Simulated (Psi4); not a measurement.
# GaH2Cl (SMILES [H][Ga]([H])[Cl]): CCSD(T)/6-31G (sweep point 3)

What is the vertical electron affinity of GaH2Cl at CCSD(T)/6-31G (sweep point 3)? 

Program for the calculation: Psi4 1.11.

2 further runs of the same task are left out: 2 that didn't finish.

## Step 1: The structure to begin with

The species is GaH2Cl (4 atoms), meant as a singlet with charge 0. As SMILES, `[H][Ga]([H])[Cl]`. Geometry: a GFN2-xTB relaxation, a rough one for these elements and not checked as a minimum.

Bond lengths: Ga1–Cl4 2.069 Å, Ga1–H2 1.564 Å, Ga1–H3 1.564 Å. Angles: H2–Ga1–Cl4 121.1°, H3–Ga1–Cl4 121.1°, H2–Ga1–H3 117.7°.

## Step 2: The energy at CCSD(T)/6-31G (sweep point 3)

Contents of job.inp:

```
memory 1600 mb

molecule {
  0 1
  Ga     0.10935845     0.18267982    -0.00117163
  H      3.06519247     0.19500084     0.02286569
  H     -1.27605646     2.79363882    -0.03701973
  Cl    -1.89849445    -3.17131949     0.01532568
  units au
  symmetry c1
}

set basis 6-31G
set puream true
set scf_type pk
set num_frozen_docc 14

e_tot, wfn = energy("ccsd(t)", return_wfn=True)
print_variables()
```

Launch:

```sh
$ psi4 -n 1 job.inp job.out
```

job.out:

```text
[...]
  Running in c1 symmetry.
[...]
  Nuclear repulsion =  161.654819634505344
[...]
  Multiplicity = 1
[...]
  Nalpha       = 25
  Nbeta        = 25
[...]
    Number of basis functions: 44
[...]
   @RHF iter   1: -2382.21137696041569   -2.78527e+00   5.69586e-02 ADIIS/DIIS
[...]
   @RHF iter  11: -2383.57412485672194   -9.09495e-13   1.37211e-09 DIIS
[...]
    Orbital Energies [Eh]
    ---------------------
    Doubly Occupied:
       1A   -378.844728     2A   -104.802964     3A    -48.221364
       4A    -42.552802     5A    -42.550448     6A    -42.549832
       7A    -10.547615     8A     -8.015831     9A     -8.012380
      10A     -8.011953    11A     -6.443331    12A     -4.538650
      13A     -4.537111    14A     -4.532861    15A     -1.238267
      16A     -1.230552    17A     -1.225819    18A     -1.225610
      19A     -1.224972    20A     -1.084381    21A     -0.621781
      22A     -0.496500    23A     -0.487905    24A     -0.473078
      25A     -0.424096
[...]
  @RHF Final Energy: -2383.57412485672194
   => Energetics <=
    Nuclear Repulsion Energy =            161.6548196345053441
    One-Electron Energy =               -3642.6682251272277426
    Two-Electron Energy =                1097.4392806360006034
    Total Energy =                      -2383.5741248567219372
[...]
 Multipole Moments:
 ------------------------------------------------------------------------------------
     Multipole            Electronic (a.u.)      Nuclear  (a.u.)        Total (a.u.)
 ------------------------------------------------------------------------------------
 L = 1.  Multiply by 2.5417464519 to convert [e a0] to [Debye]
 Dipole X            :          0.6207380           -0.1631391            0.4575989
 Dipole Y            :          1.0369183           -0.2725206            0.7643977
 Dipole Z            :         -0.0060078            0.0019131           -0.0040947
 Magnitude           :                                                    0.8909082
[...]
      * MP2 total energy                      = -2383.818134352358811
[...]
      * CCSD total energy                     = -2383.819707195956198
[...]
      * CCSD(T) total energy                  = -2383.823372411583023
[...]
```

It took 4.5 s on 1 thread of Intel Xeon Platinum 8488C (Sapphire Rapids), shared host; peak memory 0.21 GiB.

## Step 3: The doublet anion, same level

Contents of input.dat:

```
memory 1600 MB

molecule molecule1 {
  -1 2
  Ga     0.10935845     0.18267982    -0.00117163
  H      3.06519247     0.19500084     0.02286569
  H     -1.27605646     2.79363882    -0.03701973
  Cl    -1.89849445    -3.17131949     0.01532568
  units bohr
  symmetry c1
}

set globals {
  basis 6-31G
  reference uhf
  puream true
  scf_type pk
  num_frozen_docc 14
  maxiter 150
}

e_tot = energy('ccsd(t)')
```

Launch:

```sh
$ psi4 -i input.dat -o output.dat -n 1
```

output.dat:

```text
[...]
  Running in c1 symmetry.
[...]
  Nuclear repulsion =  161.654819634505344
[...]
  Multiplicity = 2
[...]
  Nalpha       = 26
  Nbeta        = 25
[...]
    Number of basis functions: 44
[...]
   @UHF iter   1: -2382.01611362334961   -2.59001e+00   5.78000e-02 DIIS/ADIIS
[...]
   @UHF iter  13: -2383.55847224809986   -1.36424e-12   7.46523e-09 DIIS
[...]
   @S^2 Observed:                7.631614809E-01
[...]
    Orbital Energies [Eh]
    ---------------------
    Alpha Occupied:
       1A   -378.590275     2A   -104.600086     3A    -47.966958
       4A    -42.298683     5A    -42.296380     6A    -42.295841
       7A    -10.344855     8A     -7.813014     9A     -7.810907
      10A     -7.809801    11A     -6.190385    12A     -4.285508
      13A     -4.284777    14A     -4.281444    15A     -0.989881
      16A     -0.976079    17A     -0.975801    18A     -0.971325
      19A     -0.970724    20A     -0.880075    21A     -0.417837
      22A     -0.293672    23A     -0.288612    24A     -0.283069
      25A     -0.209199    26A      0.004131
    Alpha Virtual:
[...]
  @UHF Final Energy: -2383.55847224809986
   => Energetics <=
    Nuclear Repulsion Energy =            161.6548196345053441
    One-Electron Energy =               -3654.2431152160879719
    Two-Electron Energy =                1109.0298233334826818
    Total Energy =                      -2383.5584722480998607
  UHF NO Occupations:
  HONO-2 :   24  A 1.9988093
  HONO-1 :   25  A 1.9948845
[...]
 Multipole Moments:
 ------------------------------------------------------------------------------------
     Multipole            Electronic (a.u.)      Nuclear  (a.u.)        Total (a.u.)
 ------------------------------------------------------------------------------------
 L = 1.  Multiply by 2.5417464519 to convert [e a0] to [Debye]
 Dipole X            :          0.0046668           -0.1631391           -0.1584724
 Dipole Y            :          0.0078325           -0.2725206           -0.2646881
 Dipole Z            :          0.0001484            0.0019131            0.0020615
 Magnitude           :                                                    0.3085085
[...]
      * MP2 total energy                      = -2383.802887376777107
[...]
      * CCSD total energy                     = -2383.806321732919969
[...]
      * CCSD(T) total energy                     = -2383.809776289637284
[...]
```

Wall time 6.3 s (1 thread of Intel Xeon Platinum 8488C (Sapphire Rapids), shared host); peak memory 0.21 GiB.

## Step 4: What came out

At CCSD(T)/6-31G (sweep point 3), 14 core orbitals frozen:

| quantity | value |
| --- | --- |
| singlet GaH2Cl: total energy | -2383.82337 Eh |
| singlet GaH2Cl: HOMO energy (Hartree–Fock orbitals) | -11.54 eV |
| singlet GaH2Cl: LUMO energy (Hartree–Fock orbitals) | 0.71 eV |
| singlet GaH2Cl: HOMO–LUMO gap (Hartree–Fock orbitals) | 12.25 eV |
| singlet GaH2Cl: correlation energy (14 core orbitals frozen) | -249.2 mEh |
| singlet GaH2Cl: (T) correction | -3.67 mEh |
| singlet GaH2Cl: T1 diagnostic | 0.010 |
| doublet anion: total energy | -2383.80978 Eh |
| doublet anion: HOMO energy (Hartree–Fock orbitals) (highest over α and β) | 0.11 eV |
| doublet anion: LUMO energy (Hartree–Fock orbitals) (lowest over α and β) | 6.88 eV |
| doublet anion: correlation energy (14 core orbitals frozen) | -251.3 mEh |
| doublet anion: (T) correction | -3.45 mEh |
| doublet anion: ⟨S²⟩ of the reference determinant | 0.763 |
| doublet anion: T1 diagnostic | 0.012 |
| vertical electron affinity (to the doublet anion) | -0.370 eV |

What this shows: The anion lies 0.37 eV (35.7 kJ/mol) above the neutral: the electron isn't bound at this level, and such a value depends on the basis. Without diffuse functions anions come out too high. The triples (singlet GaH2Cl) make up 1.5 % of the correlation energy. The triples (doublet anion) make up 1.4 % of the correlation energy. The HOMO (doublet anion) lies at positive energy, 0.11 eV: the electron is unbound at this level or held by a compact basis; values depend on the basis.
